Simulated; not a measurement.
# An H–Nb split interstitial in perovskite KNbO3, 41 atoms, charge 0

Wanted: geometry, frontier levels and spin of the defect cell, compared across PBEsol and HSE06.

Method: density functional theory, PAW datasets, plane waves.

## Step 1: Starting point

41 atoms (8 K, 8 Nb, 24 O, 1 H); a = 7.973 Å, b = 7.973 Å, c = 7.973 Å, α = 90.00°, β = 90.00°, γ = 90.00°. All atoms were shaken off their sites by about 0.02 Å along each axis. Defect site 1: (0.250, 0.250, 0.250). Starting moments add up to 1 μB.

Steps to follow: (2) PBEsol relaxation at the single k point (¼, ¼, ¼), on 8 threads of Intel Xeon 6975P-C; (3) HSE06 single point at the single k point (¼, ¼, ¼), on 8 threads of Intel Xeon 6975P-C.

## Step 2: PBEsol relaxation in the fixed cell

in.yaml reads:

```yaml
crystal:
  lattice:
    - [7.972960, 0.000000, 0.000000]
    - [0.000000, 7.972960, 0.000000]
    - [0.000000, 0.000000, 7.972960]
  atoms:
    - { symbol: K, position: [0.003090, 0.001635, 0.999633] }
    - { symbol: K, position: [0.999705, 0.000021, 0.501177] }
    - { symbol: K, position: [0.004198, 0.500688, 0.001717] }
    - { symbol: K, position: [0.998850, 0.500114, 0.494748] }
    - { symbol: K, position: [0.500051, 0.004671, 0.994111] }
    - { symbol: K, position: [0.498391, 0.002298, 0.499718] }
    - { symbol: K, position: [0.501084, 0.504278, 0.004931] }
    - { symbol: K, position: [0.495955, 0.500964, 0.503784] }
    - { symbol: Nb, position: [0.155856, 0.157319, 0.250884], spin: 0.125 }
    - { symbol: Nb, position: [0.251466, 0.250391, 0.747813] }
    - { symbol: Nb, position: [0.249505, 0.752274, 0.257393] }
    - { symbol: Nb, position: [0.247547, 0.749211, 0.748915] }
    - { symbol: Nb, position: [0.749604, 0.250755, 0.248738] }
    - { symbol: Nb, position: [0.746945, 0.245846, 0.753180] }
    - { symbol: Nb, position: [0.749671, 0.751063, 0.246316] }
    - { symbol: Nb, position: [0.749384, 0.747648, 0.752724] }
    - { symbol: O, position: [0.247070, 0.245769, 0.998202], spin: 0.125 }
    - { symbol: O, position: [0.250174, 0.251387, 0.503916], spin: 0.125 }
    - { symbol: O, position: [0.250740, 0.750093, 0.995370] }
    - { symbol: O, position: [0.253570, 0.750510, 0.498503] }
    - { symbol: O, position: [0.749856, 0.253252, 0.994926] }
    - { symbol: O, position: [0.751026, 0.249771, 0.498517] }
    - { symbol: O, position: [0.750893, 0.750416, 0.995790] }
    - { symbol: O, position: [0.746410, 0.746404, 0.499198] }
    - { symbol: O, position: [0.003671, 0.246018, 0.254824], spin: 0.125 }
    - { symbol: O, position: [0.997197, 0.250343, 0.751668] }
    - { symbol: O, position: [0.003308, 0.749726, 0.247994] }
    - { symbol: O, position: [0.004139, 0.747138, 0.750323] }
    - { symbol: O, position: [0.497222, 0.250580, 0.250768], spin: 0.125 }
    - { symbol: O, position: [0.498206, 0.249294, 0.747088] }
    - { symbol: O, position: [0.499976, 0.747869, 0.248993] }
    - { symbol: O, position: [0.499865, 0.750296, 0.750217] }
    - { symbol: O, position: [0.251845, 0.000889, 0.248134], spin: 0.125 }
    - { symbol: O, position: [0.253436, 0.998548, 0.749541] }
    - { symbol: O, position: [0.252181, 0.499326, 0.249970], spin: 0.125 }
    - { symbol: O, position: [0.250641, 0.500112, 0.747222] }
    - { symbol: O, position: [0.749220, 0.997400, 0.250788] }
    - { symbol: O, position: [0.750638, 0.999497, 0.753047] }
    - { symbol: O, position: [0.750134, 0.501577, 0.244757] }
    - { symbol: O, position: [0.746375, 0.502668, 0.746258] }
    - { symbol: H, position: [0.346977, 0.348019, 0.247632], spin: 0.125 }
  symmetry: { detect: false }
kpoints:
  mp_grid: { grid: [1, 1, 1], shift: [0.25, 0.25, 0.25] }
hamiltonian:
  xc: pbesol
magnetization:
  spin_polarized: true
scf:
  occupations: { method: fermi_dirac, width: 0.01 }
relax:
  f_tol: 0.03
  max_steps: 80
  escape_saddle: false
  adjacent_minimum: "off"
output:
  forces: true
  eigenvalues: true
  populations: true
```

Command:

```sh
$ dft run in.yaml --threads 8 --pin off --max-ram 13300MiB --runs-dir r --events-out ev --progress --plain
```

Standard output:

```text
Pseudopotentials: kind: paw
Functional definition: PBEsol
  exchange = pbesol_x
  correlation = pbesol_c
Crystal: 41 atoms, lattice volume = 506.826 Å³
Basis set: ecut = 420 eV, 9843 PW (Γ), exchange–correlation on 108×108×108 points (8 copies of the dense FFT grid, shifted against one another)
Bands: 202, of which v1, the nominal top of the filled ones, is band 161 counted from 1 (160 counted from 0)
Symmetry: 1 space group operations
k-points: 1
Non-local potential: K, projectors of the file, l = 0: 3, l = 1: 2, l = 2: 2
Non-local potential: Nb, projectors of the file, l = 0: 3, l = 1: 2, l = 2: 2, l = 3: 1
Non-local potential: O, projectors of the file, l = 0: 2, l = 1: 2, l = 2: 1
Non-local potential: H, projectors of the file, l = 0: 2, l = 1: 1
PAW form: soft (Blöchl's): semilocal exchange-correlation on the pseudo side does not see the compensation charge
PAW frozen core: K, regenerated for the run's functional, and the local potential with it (the file was generated under x = pbe(κ = 0.804, μ = 0.2195149727645171), c = pbe(β = 0.06672455060314922))
PAW frozen core: Nb, regenerated for the run's functional, and the local potential with it (the file was generated under x = pbe(κ = 0.804, μ = 0.2195149727645171), c = pbe(β = 0.06672455060314922))
PAW frozen core: O, regenerated for the run's functional, and the local potential with it (the file was generated under x = pbe(κ = 0.804, μ = 0.2195149727645171), c = pbe(β = 0.06672455060314922))
PAW one-centre angular grid: K, 110 points (default); XC on 64 Gauss nodes
PAW one-centre angular grid: Nb, 590 points (default); XC on 64 Gauss nodes
PAW one-centre angular grid: O, 110 points (default); XC on 64 Gauss nodes
PAW one-centre angular grid: H, 110 points (default); XC on 64 Gauss nodes
Initial density: superposition of atomic densities (chi_scale 0.1, normalization cell, long waves kept (reshape's long-wave potential 0.11 eV rms))
Starting moments: Σ|m| = 1 μB on 8 of 41 sites
Initial wavefunctions: pseudopotential atomic-orbital guess
Functional: x = pbesol(κ = 0.804, μ = 0.12345679012345678), c = pbesol(β = 0.046)
SCF iter   1: F=—  HF=-61583.387880 eV  |F-HF|=—  |Δ(HF+E_count)|=         —  Δρ=3.84e-2 (↑3.84e-2 ↓3.79e-2)  dr2=3.53e1  dr2_m=6.26e-2  M=0.535 μB ∫|m|=0.611 μB  β_m=0.30  ethr=3.10e-3  ⟨swp⟩=6.0  Hψ=1718  notcnv=0  defer=29
Mixer restart at iter 1: flushing history
[... from here the SCF cycle lines were not kept, up to the last twenty ...]
preconditioner: auto → Resta (q_TF=auto, 2.528 Å⁻¹)  ε∞=4.6  [insulator: Δε(μ)=0.024 eV  Ē_g=13.420 eV  σ=0.010 eV  W_gap=0.53  n_scr=146 (ndim 8)  ℏωp=25.6 eV  f_vac=0.000  D(μ)=35.70/eV (n_scr^D=388)  ε∞_Penn≈4.6]
spin=Collinear: Resta preconditioning applied to the charge; magnetization (m = ρ↑ − ρ↓) channel mixes plain (no charge-response kernel on spin).
SCF iter   2: F=—  HF=-61582.733770 eV  |F-HF|=—  |Δ(HF+E_count)|=   6.54e-1  Δρ=2.46e-2 (↑2.40e-2 ↓2.46e-2)  dr2=1.28e1  dr2_m=3.84e-2  M=0.751 μB ∫|m|=0.784 μB  β_m=0.49  ethr=3.10e-3  ⟨swp⟩=2.0  Hψ=610  notcnv=0  defer=68
SCF iter   3: F=—  HF=-61588.909893 eV  |F-HF|=—  |Δ(HF+E_count)|=    6.18e0  Δρ=9.60e-3 (↑9.60e-3 ↓9.28e-3)  dr2=2.00e0  dr2_m=3.67e-2  M=0.987 μB ∫|m|=1.039 μB  β_m=0.61  ethr=3.10e-3  ⟨swp⟩=2.0  Hψ=672  notcnv=0  defer=68
SCF iter   4: F=—  HF=-61590.506770 eV  |F-HF|=—  |Δ(HF+E_count)|=    1.60e0  Δρ=4.29e-3 (↑4.29e-3 ↓3.83e-3)  dr2=3.01e-1  dr2_m=3.11e-3  M=0.999 μB ∫|m|=1.070 μB  β_m=0.64  ethr=6.24e-4  ⟨swp⟩=3.0  Hψ=797  notcnv=0  defer=66
SCF iter   5: F=—  HF=-61590.464408 eV  |F-HF|=—  |Δ(HF+E_count)|=   4.24e-2  Δρ=1.84e-3 (↑1.84e-3 ↓1.78e-3)  dr2=7.97e-2  dr2_m=1.70e-3  M=1.000 μB ∫|m|=1.085 μB  β_m=0.70  ethr=9.36e-5  ⟨swp⟩=2.0  Hψ=642  notcnv=0  defer=66
SCF iter   6: F=—  HF=-61590.455927 eV  |F-HF|=—  |Δ(HF+E_count)|=         —  Δρ=7.50e-4 (↑7.50e-4 ↓6.83e-4)  dr2=1.16e-2  dr2_m=1.73e-4  M=1.000 μB ∫|m|=1.100 μB  β_m=0.70  ethr=2.48e-5  ⟨swp⟩=2.0  Hψ=642  notcnv=0  defer=66
Mixer restart at iter 6: flushing history
SCF iter   7: F=—  HF=-61590.451114 eV  |F-HF|=—  |Δ(HF+E_count)|=   4.81e-3  Δρ=5.90e-4 (↑5.90e-4 ↓5.76e-4)  dr2=6.92e-3  dr2_m=4.84e-5  M=0.999 μB ∫|m|=1.102 μB  β_m=0.61  ethr=3.61e-6  ⟨swp⟩=2.0  Hψ=652  notcnv=0  defer=66
SCF iter   8: F=—  HF=-61590.450145 eV  |F-HF|=—  |Δ(HF+E_count)|=   9.69e-4  Δρ=2.05e-4 (↑2.05e-4 ↓1.74e-4)  dr2=7.49e-4  dr2_m=2.00e-5  M=1.000 μB ∫|m|=1.103 μB  β_m=0.74  ethr=2.16e-6  ⟨swp⟩=2.0  Hψ=641  notcnv=0  defer=66
SCF iter   9: F=—  HF=-61590.450259 eV  |F-HF|=—  |Δ(HF+E_count)|=   1.14e-4  Δρ=1.41e-4 (↑1.41e-4 ↓9.87e-5)  dr2=3.80e-4  dr2_m=1.53e-5  M=1.000 μB ∫|m|=1.107 μB  β_m=0.62  ethr=2.33e-7  ⟨swp⟩=2.0  Hψ=632  notcnv=0  defer=66
SCF iter  10: F=—  HF=-61590.450253 eV  |F-HF|=—  |Δ(HF+E_count)|=   6.63e-6  Δρ=2.62e-5 (↑2.62e-5 ↓2.49e-5)  dr2=1.30e-5  dr2_m=7.29e-8  M=1.000 μB ∫|m|=1.107 μB  β_m=0.63  ethr=1.18e-7  ⟨swp⟩=2.0  Hψ=548  notcnv=0  defer=66
SCF iter  11: F=—  HF=-61590.450255 eV  |F-HF|=—  |Δ(HF+E_count)|=   2.45e-6  Δρ=1.69e-5 (↑1.69e-5 ↓1.31e-5)  dr2=5.65e-6  dr2_m=1.14e-7  M=1.000 μB ∫|m|=1.107 μB  β_m=0.68  ethr=4.04e-9  ⟨swp⟩=13.0  Hψ=2007  notcnv=0
SCF iter  12: F=-61590.450255 eV  HF=-61590.450255 eV  |F-HF|=3.85e-7  |Δ(HF+E_count)|=   1.99e-7  Δρ=5.66e-6 (↑5.66e-6 ↓4.12e-6)  dr2=6.43e-7  dr2_m=1.05e-8  M=1.000 μB ∫|m|=1.107 μB  ethr=1.76e-9  ⟨swp⟩=3.0  Hψ=821  notcnv=0
SCF 1 converged in 12 iterations: F = -61590.450255 eV  dr2 = 6.43e-7
relax step   1: F+E_penalty+E_count = -61590.45025506 eV  Δ(F+E_penalty+E_count) = +0.000e0 eV  max|allowed force component| = 3.895e1 eV/Å  Δτ_max = 0.0000 Å  (12 SCF iters, dr2 threshold 2.25e-5 eV, accepted)
[... from here on, the SCF cycles and remarks between the steps are left out ...]
relax step   2: F+E_penalty+E_count = -61603.83507057 eV  Δ(F+E_penalty+E_count) = -1.338e1 eV  max|allowed force component| = 9.972e0 eV/Å  Δτ_max = 0.1969 Å  (9 SCF iters, dr2 threshold 1.00e-4 eV, accepted)
relax step   3: F+E_penalty+E_count = -61606.57297400 eV  Δ(F+E_penalty+E_count) = -2.738e0 eV  max|allowed force component| = 4.352e0 eV/Å  Δτ_max = 0.1949 Å  (9 SCF iters, dr2 threshold 1.00e-4 eV, accepted)
relax step   4: F+E_penalty+E_count = -61608.06322319 eV  Δ(F+E_penalty+E_count) = -1.490e0 eV  max|allowed force component| = 2.324e0 eV/Å  Δτ_max = 0.2000 Å  (10 SCF iters, dr2 threshold 1.00e-4 eV, accepted)
relax step   5: F+E_penalty+E_count = -61608.80225418 eV  Δ(F+E_penalty+E_count) = -7.390e-1 eV  max|allowed force component| = 1.116e0 eV/Å  Δτ_max = 0.1948 Å  (10 SCF iters, dr2 threshold 1.00e-4 eV, accepted)
relax step   6: F+E_penalty+E_count = -61608.96115453 eV  Δ(F+E_penalty+E_count) = -1.589e-1 eV  max|allowed force component| = 8.097e-1 eV/Å  Δτ_max = 0.2000 Å  (10 SCF iters, dr2 threshold 1.00e-4 eV, accepted)
relax step   7: F+E_penalty+E_count = -61609.02371910 eV  Δ(F+E_penalty+E_count) = -6.256e-2 eV  max|allowed force component| = 1.324e-1 eV/Å  Δτ_max = 0.0325 Å  (7 SCF iters, dr2 threshold 1.00e-4 eV, accepted)
relax step   8: F+E_penalty+E_count = -61609.02952576 eV  Δ(F+E_penalty+E_count) = -5.807e-3 eV  max|allowed force component| = 1.396e-1 eV/Å  Δτ_max = 0.0126 Å  (10 SCF iters, dr2 threshold 1.09e-6 eV, accepted)
relax step   9: F+E_penalty+E_count = -61609.04684116 eV  Δ(F+E_penalty+E_count) = -1.732e-2 eV  max|allowed force component| = 3.774e-1 eV/Å  Δτ_max = 0.0343 Å  (12 SCF iters, dr2 threshold 1.22e-6 eV, accepted)
relax step  10: F+E_penalty+E_count = -61609.03846976 eV  Δ(F+E_penalty+E_count) = +8.371e-3 eV  max|allowed force component| = 7.728e-1 eV/Å  Δτ_max = 0.1285 Å  (8 SCF iters, dr2 threshold 1.00e-4 eV, rejected (line search))
relax step  11: F+E_penalty+E_count = -61609.09245972 eV  Δ(F+E_penalty+E_count) = -4.562e-2 eV  max|allowed force component| = 6.437e-1 eV/Å  Δτ_max = 0.0642 Å  (13 SCF iters, accepted)
relax step  12: F+E_penalty+E_count = -61609.17701198 eV  Δ(F+E_penalty+E_count) = -8.455e-2 eV  max|allowed force component| = 6.187e-1 eV/Å  Δτ_max = 0.1000 Å  (7 SCF iters, dr2 threshold 1.00e-4 eV, accepted)
relax step  13: F+E_penalty+E_count = -61609.28602939 eV  Δ(F+E_penalty+E_count) = -1.090e-1 eV  max|allowed force component| = 3.383e-1 eV/Å  Δτ_max = 0.1500 Å  (7 SCF iters, dr2 threshold 1.00e-4 eV, accepted)
relax step  14: F+E_penalty+E_count = -61609.30670788 eV  Δ(F+E_penalty+E_count) = -2.068e-2 eV  max|allowed force component| = 6.557e-1 eV/Å  Δτ_max = 0.1367 Å  (8 SCF iters, dr2 threshold 3.42e-5 eV, accepted)
relax step  15: F+E_penalty+E_count = -61608.90558449 eV  Δ(F+E_penalty+E_count) = +4.011e-1 eV  max|allowed force component| = 3.438e0 eV/Å  Δτ_max = 0.1994 Å  (10 SCF iters, dr2 threshold 1.00e-4 eV, rejected (line search))
relax step  16: F+E_penalty+E_count = -61609.34593682 eV  Δ(F+E_penalty+E_count) = -3.923e-2 eV  max|allowed force component| = 2.940e-1 eV/Å  Δτ_max = 0.0997 Å  (14 SCF iters, accepted)
relax step  17: F+E_penalty+E_count = -61609.35378390 eV  Δ(F+E_penalty+E_count) = -7.847e-3 eV  max|allowed force component| = 1.413e-1 eV/Å  Δτ_max = 0.1000 Å  (10 SCF iters, dr2 threshold 1.74e-5 eV, accepted)
relax step  18: F+E_penalty+E_count = -61609.35864144 eV  Δ(F+E_penalty+E_count) = -4.858e-3 eV  max|allowed force component| = 8.697e-2 eV/Å  Δτ_max = 0.0170 Å  (9 SCF iters, dr2 threshold 4.02e-6 eV, accepted)
relax step  19: F+E_penalty+E_count = -61609.35940340 eV  Δ(F+E_penalty+E_count) = -7.620e-4 eV  max|allowed force component| = 1.153e-1 eV/Å  Δτ_max = 0.0089 Å  (6 SCF iters, dr2 threshold 1.75e-6 eV, accepted)
relax step  20: F+E_penalty+E_count = -61609.36093973 eV  Δ(F+E_penalty+E_count) = -1.536e-3 eV  max|allowed force component| = 7.646e-2 eV/Å  Δτ_max = 0.0129 Å  (7 SCF iters, dr2 threshold 5.04e-6 eV, accepted)
relax step  21: F+E_penalty+E_count = -61609.36240034 eV  Δ(F+E_penalty+E_count) = -1.461e-3 eV  max|allowed force component| = 8.520e-2 eV/Å  Δτ_max = 0.0110 Å  (7 SCF iters, dr2 threshold 2.57e-6 eV, accepted)
relax step  22: F+E_penalty+E_count = -61609.36558567 eV  Δ(F+E_penalty+E_count) = -3.185e-3 eV  max|allowed force component| = 1.223e-1 eV/Å  Δτ_max = 0.0267 Å  (8 SCF iters, dr2 threshold 3.19e-6 eV, accepted)
relax step  23: F+E_penalty+E_count = -61609.36681410 eV  Δ(F+E_penalty+E_count) = -1.228e-3 eV  max|allowed force component| = 1.228e-1 eV/Å  Δτ_max = 0.0190 Å  (5 SCF iters, dr2 threshold 1.50e-5 eV, accepted)
relax step  24: F+E_penalty+E_count = -61609.36995750 eV  Δ(F+E_penalty+E_count) = -3.143e-3 eV  max|allowed force component| = 1.170e-1 eV/Å  Δτ_max = 0.0409 Å  (6 SCF iters, dr2 threshold 1.51e-5 eV, accepted)
relax step  25: F+E_penalty+E_count = -61608.93937201 eV  Δ(F+E_penalty+E_count) = +4.306e-1 eV  max|allowed force component| = 3.368e0 eV/Å  Δτ_max = 0.1720 Å  (9 SCF iters, dr2 threshold 1.24e-5 eV, rejected (line search))
relax step  26: F+E_penalty+E_count = -61609.37053619 eV  Δ(F+E_penalty+E_count) = -5.787e-4 eV  max|allowed force component| = 1.958e-1 eV/Å  Δτ_max = 0.0860 Å  (13 SCF iters, accepted)
relax step  27: F+E_penalty+E_count = -61609.37931442 eV  Δ(F+E_penalty+E_count) = -8.778e-3 eV  max|allowed force component| = 1.536e-1 eV/Å  Δτ_max = 0.0330 Å  (7 SCF iters, dr2 threshold 3.48e-5 eV, accepted)
relax step  28: F+E_penalty+E_count = -61609.38231864 eV  Δ(F+E_penalty+E_count) = -3.004e-3 eV  max|allowed force component| = 2.312e-2 eV/Å  Δτ_max = 0.0194 Å  (5 SCF iters, dr2 threshold 1.45e-5 eV, accepted)
relax step  29: F+E_penalty+E_count = -61609.38231971 eV  Δ(F+E_penalty+E_count) = -1.069e-6 eV  max|allowed force component| = 2.325e-2 eV/Å  Δτ_max = 0.0000 Å  (6 SCF iters, accepted)
SCF converged after 6 iterations
Magnetization: 1.0000 μB (161.0000 up, 160.0000 down)
Absolute magnetization: 1.1667 μB (∫|ρ↑−ρ↓|, with the PAW one-centre terms)
Spin contamination: 0.0023 ħ² per cell (⟨S²⟩ above its minimum at these occupations)
Per-site moments (μB) at R_I (Å): [(0.0009327406835720537, 1.1431065823755702), (0.0009320462902405442, 1.136497773027224), (0.0005170819017070634, 1.130404639847237), (0.0007195254183177513, 1.1395443890059076), (0.0007328898967257825, 1.1324662631295572), (0.0007984220807160003, 1.1314029935282064), (0.0003984277345377602, 0.9434045899141874), (0.0002518265142171475, 0.9695987686062273), (0.1104 [...]
Free energy (F): -61609.382320 eV
Harris-Foulkes:  -61609.382320 eV  (|F-HF|=8.64e-9)
Internal energy: -61609.382318 eV  (E = F + TS)
E sigma→0 (E₀):  -61609.382319 eV
Entropy (-TS):   -0.000002 eV (-0.000 meV/atom)
Fermi energy:    11.025069 eV
--- Per-component energies (eV) ---
  E_band       = -1725.310196
  E_kinetic    = 9420.113281
  E_local      = -18949.254160  (includes V_loc(G=0)·N_el)
  E_nonlocal   = 2198.954234
  E_hartree    = 6417.863912
  E_xc         = -4235.610614
  E_vxc        = -5283.974369  (∫ρ·V_xc dr)
  E_paw        = -33880.278307  (= ΣΔE_a)
  E_vpaw       = -1946.934594  (= ΣTr[D̂ρ^β])
  E_aug_tail   = 0.057614  (compensation charges beyond the density's cutoff)
  E_ewald      = -22584.447940
  E_core_change = 3.219663  (= ΣΔE_core)
  E_smearing   = -0.000002  (= −TS)
  E_closure    = -0.000000  (closes the sum)
  Σ components = -61609.382320   (vs F -61609.382320, Δ=0.00e0)
--- Forces (eV/Å), atoms counted from 1 ---
  atom   1  K     -0.00073243     0.00082310    -0.00094140
  atom   2  K     -0.00034415     0.00151857    -0.00192455
  atom   3  K      0.00077139    -0.00074095     0.00062418
[... 5 atoms left out ...]
  atom   9  Nb    -0.00914546    -0.02325267     0.00398238
  atom  10  Nb    -0.00783662     0.00231612    -0.01449897
  atom  11  Nb     0.01819019     0.00692894     0.00158062
[... 4 atoms left out ...]
  atom  16  Nb     0.00669146     0.01713516    -0.01090339
  atom  17  O     -0.00198637    -0.00398825    -0.00775449
  atom  18  O     -0.00423099    -0.00284199     0.01521820
[... 6 atoms left out ...]
  atom  25  O      0.00907460     0.00846830    -0.00114931
[... 3 atoms left out ...]
  atom  29  O      0.01073980     0.01024133    -0.00568454
[... 1 atom left out ...]
  atom  31  O     -0.01794751     0.00403874     0.00722317
[... 1 atom left out ...]
  atom  33  O      0.00168054     0.01708484    -0.00043368
[... 1 atom left out ...]
  atom  35  O     -0.01094330    -0.00286762    -0.00608449
[... 5 atoms left out ...]
  atom  41  H      0.01242649     0.00520681     0.01085408
  max |Σ_I F_I| component: 3.94e-5 eV/Å
--- Band table (eV) ---
  k-point 0 ↑: bands = [... 148 lower levels ..., "7.3980", "7.4228", "7.4427", "7.4808", "7.5400", "7.5800", "7.9513", "8.0439", "8.1276", "8.2034", "8.2326", "8.2854", "10.9080", "11.1423", "11.2024", "11.2384", "11.2570", "11.2778", "12.3302", "12.4648", "12.5684", "12.5937", "12.6439", "12.6628", ... 30 higher levels ...]
[... 1 line left out ...]
--- Relaxed structure (29 steps of the walk, 26 accepted, 0 SCFs on fresh bases) ---
  F+E_penalty+E_count = -61609.38231971 eV   max|allowed force component| = 2.325e-2 eV/Å
  atoms:
    - { symbol: K, position: [-0.005830921724594223, -0.0038321497629785622, 1.0037830953478162] }
    - { symbol: K, position: [0.992454522221144, -0.00523586137535429, 0.5031421894886368] }
    - { symbol: K, position: [-0.0014128591118990163, 0.4967875050188898, 0.004037358659166647] }
[... 5 atoms left out ...]
    - { symbol: Nb, position: [0.2394564276230651, 0.2305202355021555, 0.25912985835951047] }
[... 7 atoms left out ...]
    - { symbol: O, position: [0.2424196478077208, 0.24031115857704255, 0.9965899470282255] }
    - { symbol: O, position: [0.24139359038680572, 0.23873995143671686, 0.49647150930179484] }
[... 6 atoms left out ...]
    - { symbol: O, position: [-0.004310506259951388, 0.2485786635227051, 0.24687596563875958] }
[... 3 atoms left out ...]
    - { symbol: O, position: [0.49169514371759215, 0.2502726283601823, 0.24609892182814463] }
[... 3 atoms left out ...]
    - { symbol: O, position: [0.24498392911782144, -0.007226685838889705, 0.24437776543858644] }
[... 1 atom left out ...]
    - { symbol: O, position: [0.26349198764155884, 0.49217013975436535, 0.2437657744622043] }
[... 5 atoms left out ...]
    - { symbol: H, position: [0.3862943977960432, 0.48003790339788877, 0.24552355296147255] }
--- Löwdin populations: 41 sites ---
  site symbol       q [e]    m [muB]
     0      K      8.1932     0.0005
     1      K      8.1937     0.0011
     2      K      8.1962     0.0010
[... 5 atoms left out ...]
     8     Nb     11.6333     0.2534
[... 7 atoms left out ...]
    16      O      6.6743    -0.0031
    17      O      6.6678    -0.0065
[... 6 atoms left out ...]
    24      O      6.6793    -0.0087
[... 3 atoms left out ...]
    28      O      6.7201     0.0124
[... 3 atoms left out ...]
    32      O      6.5868    -0.0158
[... 1 atom left out ...]
    34      O      6.6848     0.0001
[... 5 atoms left out ...]
    40      H      0.6530     0.0071
  spilling = 0.005340 (of n_electrons = 321.000000)
```

It took 1.8 min on 8 threads of Intel Xeon 6975P-C, shared host; peak memory 1.5 GiB.

Step by step, one in 2:

| accepted step | energy change (eV) | largest force component (eV/Å) | SCF cycles |
| --- | --- | --- | --- |
| 1 | 0.000 | 38.953 | 12 |
| 3 | -16.123 | 4.352 | 9 |
| 5 | -18.352 | 1.116 | 10 |
| 7 | -18.573 | 0.132 | 7 |
| 9 | -18.597 | 0.377 | 12 |
| 11 | -18.727 | 0.619 | 7 |
| 13 | -18.856 | 0.656 | 8 |
| 15 | -18.904 | 0.141 | 10 |
| 17 | -18.909 | 0.115 | 6 |
| 19 | -18.912 | 0.085 | 7 |
| 21 | -18.917 | 0.123 | 5 |
| 23 | -18.920 | 0.196 | 13 |
| 25 | -18.932 | 0.023 | 5 |
| 26 | -18.932 | 0.023 | 6 |

Largest shifts, less the median shift:

| atom | shift (Å) | dx | dy | dz |
| --- | --- | --- | --- | --- |
| H41 | 1.155 | 0.358 | 1.098 | -0.009 |
| Nb9 | 0.952 | 0.711 | 0.629 | 0.074 |
| K7 | 0.171 | 0.098 | -0.004 | -0.140 |
| Nb12 | 0.157 | 0.104 | 0.081 | 0.084 |
| Nb14 | 0.156 | 0.124 | 0.089 | 0.034 |
| K8 | 0.149 | 0.110 | 0.013 | 0.099 |
| O35 | 0.141 | 0.134 | -0.011 | -0.041 |
| Nb16 | 0.138 | 0.102 | 0.086 | 0.037 |

The shell about the placed atom H41 (Å):

| atom | before (Å) | after (Å) | own shift (Å) |
| --- | --- | --- | --- |
| O35 | 1.424 | 0.984 | 0.118 |
| O29 | 1.428 | 2.015 | 0.058 |
| O31 | 3.413 | 2.258 | 0.073 |
| K7 | 2.609 | 2.287 | 0.165 |
| Nb9 | 2.153 | 2.311 | 0.888 |
| K8 | 2.659 | 2.351 | 0.117 |
| Nb11 | 3.316 | 2.457 | 0.034 |
| O39 | 3.440 | 2.849 | 0.083 |

Top filled level 10.908 eV, lowest empty level 11.142 eV: 0.23 eV apart at the single k point (¼, ¼, ¼).

Largest Löwdin moments: Nb11 +0.28, Nb9 +0.25, Nb13 +0.21, Nb15 +0.20.

(Continued in part 2 of 2.)
